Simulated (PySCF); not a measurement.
# CdSi⁺ (quartet): changing the method, part 3 of 3

PySCF 2.14.0; each run moves one setting of the base script, with the edits that it forces.

## (7) M06 (UKS)

Edit 5 changes functional: none (Hartree–Fock) → m06; SCF type: UHF → UKS; step after the SCF: mp2 → analyze.

The input, input.py:

```python
from pyscf import gto, dft

mol = gto.M(
    atom='Cd 0 0 0; Si 0 0 2.746',
    basis='sbkjc',
    ecp={'Cd': 'sbkjc', 'Si': 'sbkjc'},
    charge=1,
    spin=3,
    symmetry=True,
    verbose=4,
)
mf = dft.UKS(mol, xc='m06')
mf.kernel()
mf.mulliken_pop()
mf.dip_moment()
print('orbital energies (hartree):', [e[max(0, n-3):n+3].round(4) for e, n in zip(mf.mo_energy, mol.nelec)])
```

Started as:

```console
> OMP_NUM_THREADS=1 python input.py
```

Log:

```text
[lines on the frontier levels of each cycle are left out]
[... 47 set-up lines left out, the same as in an earlier log ...]
XC functionals = m06
    Y. Zhao and D. G. Truhlar.,  Theor. Chem. Acc. 120, 215 (2008)
    Y. Zhao and D. G. Truhlar.,  Theor. Chem. Acc. 120, 215 (2008)
[... 13 set-up lines left out, the same as in an earlier log ...]
init E= -141.872802015236

cycle= 1 E= -133.180908454031  delta_E= 8.69  |g|= 7.43  |ddm|= 15.7

cycle= 2 E= -152.395281479329  delta_E= -19.2  |g|= 6.34  |ddm|= 16.6

cycle= 3 E= -168.079981919541  delta_E= -15.7  |g|= 1.77  |ddm|= 7.23
cycle= 4 E= -169.898376902943  delta_E= -1.82  |g|= 0.462  |ddm|= 3.53

cycle= 5 E= -168.97857791343  delta_E= 0.92  |g|= 0.838  |ddm|= 2.59

cycle= 6 E= -170.25236161666  delta_E= -1.27  |g|= 0.306  |ddm|= 1.47

cycle= 7 E= -170.31991747885  delta_E= -0.0676  |g|= 0.141  |ddm|= 0.316

cycle= 8 E= -170.34187013125  delta_E= -0.022  |g|= 0.0503  |ddm|= 0.184

cycle= 9 E= -170.346517163912  delta_E= -0.00465  |g|= 0.00794  |ddm|= 0.149

cycle= 10 E= -170.346603500448  delta_E= -8.63e-05  |g|= 0.00253  |ddm|= 0.0288

cycle= 11 E= -170.346618500034  delta_E= -1.5e-05  |g|= 0.00102  |ddm|= 0.00819

cycle= 12 E= -170.346622530015  delta_E= -4.03e-06  |g|= 0.000433  |ddm|= 0.00417

cycle= 13 E= -170.346623253137  delta_E= -7.23e-07  |g|= 0.000163  |ddm|= 0.00208

cycle= 14 E= -170.34662337776  delta_E= -1.25e-07  |g|= 5.88e-05  |ddm|= 0.00119

cycle= 15 E= -170.346623383642  delta_E= -5.88e-09  |g|= 2.07e-05  |ddm|= 0.000227

cycle= 16 E= -170.346623384534  delta_E= -8.91e-10  |g|= 8.89e-06  |ddm|= 6.64e-05

Extra cycle  E= -170.346623384616  delta_E= -8.2e-11  |g|= 9.43e-06  |ddm|= 2.1e-05
converged SCF energy = -170.346623384616  <S^2> = 3.759544  2S+1 = 4.0047692
 ** Mulliken pop       alpha | beta **
pop of  0 Cd 4s        0.41585 | 0.40088
pop of  0 Cd 5s        0.54018 | 0.08705
pop of  0 Cd 6s        0.36234 | 0.04024
pop of  0 Cd 7s        0.56937 | 0.59164
pop of  0 Cd 4px       0.55171 | 0.55046
pop of  0 Cd 4py       0.55171 | 0.55046
pop of  0 Cd 4pz       0.55009 | 0.55106
pop of  0 Cd 5px       0.05873 | 0.01158
pop of  0 Cd 5py       0.05873 | 0.01158
pop of  0 Cd 5pz       0.02971 | 0.04414
pop of  0 Cd 6px       0.04144 | -0.00100
pop of  0 Cd 6py       0.04144 | -0.00100
pop of  0 Cd 6pz      -0.01765 | 0.00561
pop of  0 Cd 7px       0.43754 | 0.43894
pop of  0 Cd 7py       0.43754 | 0.43894
pop of  0 Cd 7pz       0.43886 | 0.43835
pop of  0 Cd 4dxy      0.58535 | 0.58562
pop of  0 Cd 4dyz      0.58475 | 0.58379
pop of  0 Cd 4dz^2     0.58065 | 0.58333
pop of  0 Cd 4dxz      0.58475 | 0.58379
pop of  0 Cd 4dx2-y2    0.58535 | 0.58562
pop of  0 Cd 5dxy      0.31724 | 0.31988
pop of  0 Cd 5dyz      0.31762 | 0.31968
pop of  0 Cd 5dz^2     0.31665 | 0.32344
pop of  0 Cd 5dxz      0.31762 | 0.31968
pop of  0 Cd 5dx2-y2    0.31724 | 0.31988
pop of  0 Cd 6dxy      0.09741 | 0.09451
pop of  0 Cd 6dyz      0.10386 | 0.09610
pop of  0 Cd 6dz^2     0.10124 | 0.09387
pop of  0 Cd 6dxz      0.10386 | 0.09610
pop of  0 Cd 6dx2-y2    0.09741 | 0.09451
pop of  1 Si 3s        0.78550 | 0.63210
pop of  1 Si 4s        0.21062 | 0.16862
pop of  1 Si 3px       0.69256 | 0.00019
pop of  1 Si 3py       0.69256 | 0.00019
pop of  1 Si 3pz       0.13178 | 0.03670
pop of  1 Si 4px       0.21179 | 0.00025
pop of  1 Si 4py       0.21179 | 0.00025
pop of  1 Si 4pz      -0.01517 | 0.00296
In total            13.00000 | 10.00000
 ** Mulliken atomic charges   ( Nelec_alpha | Nelec_beta ) **
charge of  0Cd =      0.76268  (    10.07858      9.15874 )
charge of  1Si =      0.23732  (     2.92142      0.84126 )

WARN: System has nonzero charge 1; the dipole moment is origin-dependent.
Location of origin: [0. 0. 0.]

Dipole moment(X, Y, Z, Debye):  0.00000,  0.00000,  2.74271
orbital energies (hartree): [array([-0.4993, -0.3819, -0.3819, -0.3237, -0.2262, -0.2262]), array([-0.8096, -0.8096, -0.5989, -0.3979, -0.2847, -0.2382])]
```

It took 5.4 s on 1 thread of Arm Neoverse V1, shared host; peak memory 0.19 GiB.

Outcome: E(SCF) = -170.346623 Eh, ⟨S²⟩ = 3.760.

## (8) Revtpss (UKS)

Edit 6 changes functional: none (Hartree–Fock) → revtpss; SCF type: UHF → UKS; step after the SCF: mp2 → analyze.

The input, input.py:

```python
from pyscf import gto, dft

mol = gto.M(
    atom='Cd 0 0 0; Si 0 0 2.746',
    basis='sbkjc',
    ecp={'Cd': 'sbkjc', 'Si': 'sbkjc'},
    charge=1,
    spin=3,
    symmetry=True,
    verbose=4,
)
mf = dft.UKS(mol, xc='revtpss')
mf.kernel()
mf.mulliken_pop()
mf.dip_moment()
print('orbital energies (hartree):', [e[max(0, n-3):n+3].round(4) for e, n in zip(mf.mo_energy, mol.nelec)])
```

Started as:

```console
> OMP_NUM_THREADS=1 python input.py
```

Log:

```text
[lines on the frontier levels of each cycle are left out]
[... 47 set-up lines left out, the same as in an earlier log ...]
XC functionals = revtpss
    J. P. Perdew, A. Ruzsinszky, G. I. Csonka, L. A. Constantin, and J. Sun.,  Phys. Rev. Lett. 103, 026403 (2009)
    J. P. Perdew, A. Ruzsinszky, G. I. Csonka, L. A. Constantin, and J. Sun.,  Phys. Rev. Lett. 106, 179902 (2011)
    J. P. Perdew, A. Ruzsinszky, G. I. Csonka, L. A. Constantin, and J. Sun.,  Phys. Rev. Lett. 103, 026403 (2009)
    J. P. Perdew, A. Ruzsinszky, G. I. Csonka, L. A. Constantin, and J. Sun.,  Phys. Rev. Lett. 106, 179902 (2011)
[... 13 set-up lines left out, the same as in an earlier log ...]
init E= -141.671516982746

cycle= 1 E= -131.938289272153  delta_E= 9.73  |g|= 7.96  |ddm|= 15.3

cycle= 2 E= -151.752810423123  delta_E= -19.8  |g|= 6.41  |ddm|= 16.3

cycle= 3 E= -168.478371595197  delta_E= -16.7  |g|= 1.31  |ddm|= 7.62
cycle= 4 E= -164.039861751755  delta_E= 4.44  |g|= 2.12  |ddm|= 3.79

cycle= 5 E= -169.955350588261  delta_E= -5.92  |g|= 0.583  |ddm|=  2.7

cycle= 6 E= -170.005402676962  delta_E= -0.0501  |g|= 0.461  |ddm|= 0.448

cycle= 7 E= -170.058464944754  delta_E= -0.0531  |g|= 0.325  |ddm|= 0.221

cycle= 8 E= -170.084604389816  delta_E= -0.0261  |g|= 0.178  |ddm|= 1.29

cycle= 9 E= -170.131783656115  delta_E= -0.0472  |g|= 0.0673  |ddm|= 0.353

cycle= 10 E= -170.139388433095  delta_E= -0.0076  |g|= 0.0183  |ddm|= 0.252

cycle= 11 E= -170.139746677075  delta_E= -0.000358  |g|= 0.00622  |ddm|= 0.0265

cycle= 12 E= -170.139805080041  delta_E= -5.84e-05  |g|= 0.0016  |ddm|= 0.0134

cycle= 13 E= -170.139810670425  delta_E= -5.59e-06  |g|= 0.000333  |ddm|= 0.00459

cycle= 14 E= -170.139810831211  delta_E= -1.61e-07  |g|= 0.000134  |ddm|= 0.000979

cycle= 15 E= -170.139810875522  delta_E= -4.43e-08  |g|= 1.22e-05  |ddm|= 0.000505

cycle= 16 E= -170.13981087587  delta_E= -3.49e-10  |g|= 1.9e-06  |ddm|= 5.73e-05

Extra cycle  E= -170.139810875873  delta_E= -2.73e-12  |g|= 1.38e-06  |ddm|= 5.46e-06
converged SCF energy = -170.139810875873  <S^2> = 3.7579689  2S+1 = 4.0039825
 ** Mulliken pop       alpha | beta **
pop of  0 Cd 4s        0.41616 | 0.40194
pop of  0 Cd 5s        0.53550 | 0.08659
pop of  0 Cd 6s        0.33738 | 0.04670
pop of  0 Cd 7s        0.56961 | 0.59229
pop of  0 Cd 4px       0.55398 | 0.55276
pop of  0 Cd 4py       0.55398 | 0.55276
pop of  0 Cd 4pz       0.55279 | 0.55356
pop of  0 Cd 5px       0.05840 | 0.01071
pop of  0 Cd 5py       0.05840 | 0.01071
pop of  0 Cd 5pz       0.03202 | 0.04234
pop of  0 Cd 6px       0.04242 | -0.00092
pop of  0 Cd 6py       0.04242 | -0.00092
pop of  0 Cd 6pz      -0.01697 | 0.00759
pop of  0 Cd 7px       0.43564 | 0.43742
pop of  0 Cd 7py       0.43564 | 0.43742
pop of  0 Cd 7pz       0.43624 | 0.43648
pop of  0 Cd 4dxy      0.57568 | 0.58495
pop of  0 Cd 4dyz      0.57578 | 0.58242
pop of  0 Cd 4dz^2     0.57061 | 0.58179
pop of  0 Cd 4dxz      0.57578 | 0.58242
pop of  0 Cd 4dx2-y2    0.57568 | 0.58495
pop of  0 Cd 5dxy      0.32415 | 0.32506
pop of  0 Cd 5dyz      0.32265 | 0.32389
pop of  0 Cd 5dz^2     0.32168 | 0.32455
pop of  0 Cd 5dxz      0.32265 | 0.32389
pop of  0 Cd 5dx2-y2    0.32415 | 0.32506
pop of  0 Cd 6dxy      0.10017 | 0.09000
pop of  0 Cd 6dyz      0.10733 | 0.09298
pop of  0 Cd 6dz^2     0.10526 | 0.09651
pop of  0 Cd 6dxz      0.10733 | 0.09298
pop of  0 Cd 6dx2-y2    0.10017 | 0.09000
pop of  1 Si 3s        0.77858 | 0.63704
pop of  1 Si 4s        0.21882 | 0.15903
pop of  1 Si 3px       0.69349 | 0.00035
pop of  1 Si 3py       0.69349 | 0.00035
pop of  1 Si 3pz       0.14937 | 0.03280
pop of  1 Si 4px       0.21032 | 0.00039
pop of  1 Si 4py       0.21032 | 0.00039
pop of  1 Si 4pz      -0.00704 | 0.00079
In total            13.00000 | 10.00000
 ** Mulliken atomic charges   ( Nelec_alpha | Nelec_beta ) **
charge of  0Cd =      0.77849  (    10.05265      9.16886 )
charge of  1Si =      0.22151  (     2.94735      0.83114 )

WARN: System has nonzero charge 1; the dipole moment is origin-dependent.
Location of origin: [0. 0. 0.]

Dipole moment(X, Y, Z, Debye):  0.00000,  0.00000,  2.29686
orbital energies (hartree): [array([-0.4766, -0.3627, -0.3627, -0.3499, -0.2487, -0.2487]), array([-0.7231, -0.7231, -0.5696, -0.4188, -0.2649, -0.2547])]
```

Run time: 5.7 s. Hardware: 1 thread of Arm Neoverse V1, shared host.

This run: E(SCF) = -170.139811 Eh, ⟨S²⟩ = 3.758.

## (9) Side by side

The summary covers parts 1 to 3.

```csv
run,E(SCF) (hartree),from base (eV),cycles,"gap, α spin (eV)",after the SCF
base,-169.413781,0,16,6.94,MP2 correlation -5.258 eV
hcth407 (UKS),-170.876416,not comparable,18,0.04,n/a
ROHF,-169.408052,+0.1559,16,n/a,MP2 correlation -5.341 eV
RHF,-169.408052,+0.1559,16,n/a,MP2 correlation -5.341 eV
CASSCF (ROHF),-169.408052,+0.1559,16,n/a,CASSCF correlation -0.457 eV
m06 (UKS),-170.346623,not comparable,16,1.58,n/a
revtpss (UKS),-170.139811,not comparable,16,0.35,n/a
```

Wall time on 1 thread of Arm Neoverse V1, shared host, start-up included: base 1 s; hcth407 (UKS) 3.3 s; ROHF 0.99 s; RHF 1 s; CASSCF (ROHF) 2 s; m06 (UKS) 5.4 s; revtpss (UKS) 5.7 s.

**Reading.** The largest comparable shift of the SCF energy, +0.156 eV, comes with the run “ROHF”. The α-spin gap between the frontier levels is 0.0 eV with hcth407 (0 % exact exchange) and 1.6 eV with m06 (27 %): exact exchange opens it. Total energies of different functionals can't be compared with each other; differences within one functional can. The dearest run is “revtpss (UKS)”, at 5.7 s against 1 s.
